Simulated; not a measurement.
# MoIr4: what a guessed cell relaxes into

Aim: relax a trial structure of MoIr4 and see where it ends.

Computed with an electronic-structure code (DFT PBE, scalar-relativistic, plane waves, PAW, unless a step's input says otherwise).

## (1) The system as given

The structure is cubic, space group P-43m (No. 215). The conventional cell has a = 4.315 Å, b = 4.315 Å, c = 4.315 Å, α = 90.00°, β = 90.00°, γ = 90.00°. Around Mo (site symmetry -43m) lie 4 Ir at 1.82 Å. Ir (site symmetry 3m) has 1 Mo at 1.82 Å as nearest neighbours.

Structure file:

```
Mo Ir
1.0
     4.31503    0.00000    0.00000
     0.00000    4.31503    0.00000
     0.00000    0.00000    4.31503
Mo Ir
1 4
Direct
  0.00000 0.00000 0.00000
  0.24388 0.24388 0.24388
  0.75612 0.75612 0.24388
  0.75612 0.24388 0.75612
  0.24388 0.75612 0.75612
```

Recipe of the guess: random cell by space group and Wyckoff sites (P-43m, No. 215). The dimensions are guesses.

## (2) Probe: one point on a coarse mesh

The input, input.yaml:

```yaml
crystal:
  lattice:
    - [4.31503045, 0.0, 0.0]
    - [0.0, 4.31503045, 0.0]
    - [0.0, 0.0, 4.31503045]
  atoms:
    - { symbol: Mo, position: [0.0, 0.0, 0.0] }
    - { symbol: Ir, position: [0.24388272, 0.24388272, 0.24388272] }
    - { symbol: Ir, position: [0.75611728, 0.75611728, 0.24388272] }
    - { symbol: Ir, position: [0.75611728, 0.24388272, 0.75611728] }
    - { symbol: Ir, position: [0.24388272, 0.75611728, 0.75611728] }
basis:
  ecutwfc: 420
kpoints:
  mp_grid: { grid: [4, 4, 4] }
hamiltonian:
  xc: pbe
scf:
  occupations: { method: gaussian, width: 0.1 }
  lower_state_search: "off"
output:
  forces: true
  stress: true
  eigenvalues: true
```

Started as:

```sh
dft run input.yaml --threads 1 --pin off --max-ram 2560MiB --backend cpu --events-out ev --progress --plain --runs-dir out
```

Standard output, cut to the lines that bear on the results:

```text
Warning: RAYON_NUM_THREADS=1 ignored (pool sized by the plan → 1); use --threads N
[...]
Pseudopotentials: kind: paw
Pseudopotential: Mo, paw, valence charge 14, recommended cutoff 420 eV (normal), Mo.paw
Pseudopotential: Ir, paw, valence charge 17, recommended cutoff 420 eV (normal), Ir.paw
Functional definition: PBE
[...]
Crystal: 5 atoms, lattice volume = 80.344 Å³
Basis set: ecut = 420 eV, 1551 PW (Γ), exchange–correlation on 60×60×60 points (8 copies of the dense FFT grid, shifted against one another)
Bands: 50, of which v1, the nominal top of the filled ones, is band 41 counted from 1 (40 counted from 0)
Symmetry: 24 space group operations
Space group: P-43m (ITA 215), of the structure as read, at distance tolerance 4.3e-5 Å
[...]
SCF converged after 7 iterations
Free energy (F): -52668.552625 eV
[...]
E sigma→0 (E₀):  -52668.542010 eV
Entropy (-TS):   -0.021230 eV (-4.246 meV/atom)
Fermi energy:    21.184317 eV
[...]
--- Forces (eV/Å), atoms counted from 1 ---
  atom   1  Mo    -0.00000000     0.00000000     0.00000000
  atom   2  Ir    19.67656718    19.67656718    19.67656718
  atom   3  Ir   -19.67656718   -19.67656718    19.67656718
  atom   4  Ir   -19.67656718    19.67656718   -19.67656718
  atom   5  Ir    19.67656718   -19.67656718   -19.67656718
[...]
--- Stress (GPa, compression-positive) ---
      146.581801       0.000000      -0.000000
       -0.000000     146.581801       0.000000
       -0.000000       0.000000     146.581801
  P = ⅓ Tr σ = 146.5818 GPa (1465.818 kbar)
--- Band table (eV; the first three rows and the last of 10) ---
[...]
```

It took 2.5 s on 1 thread of Arm Neoverse V2, shared host; peak memory 0.31 GiB.

The probe gives pressure 146.6 GPa, largest force 34.08 eV/Å, gap on this mesh none (metal). A guess like this is first relaxed loosely on the coarse mesh.

(Part 1 of 4 ends here.)
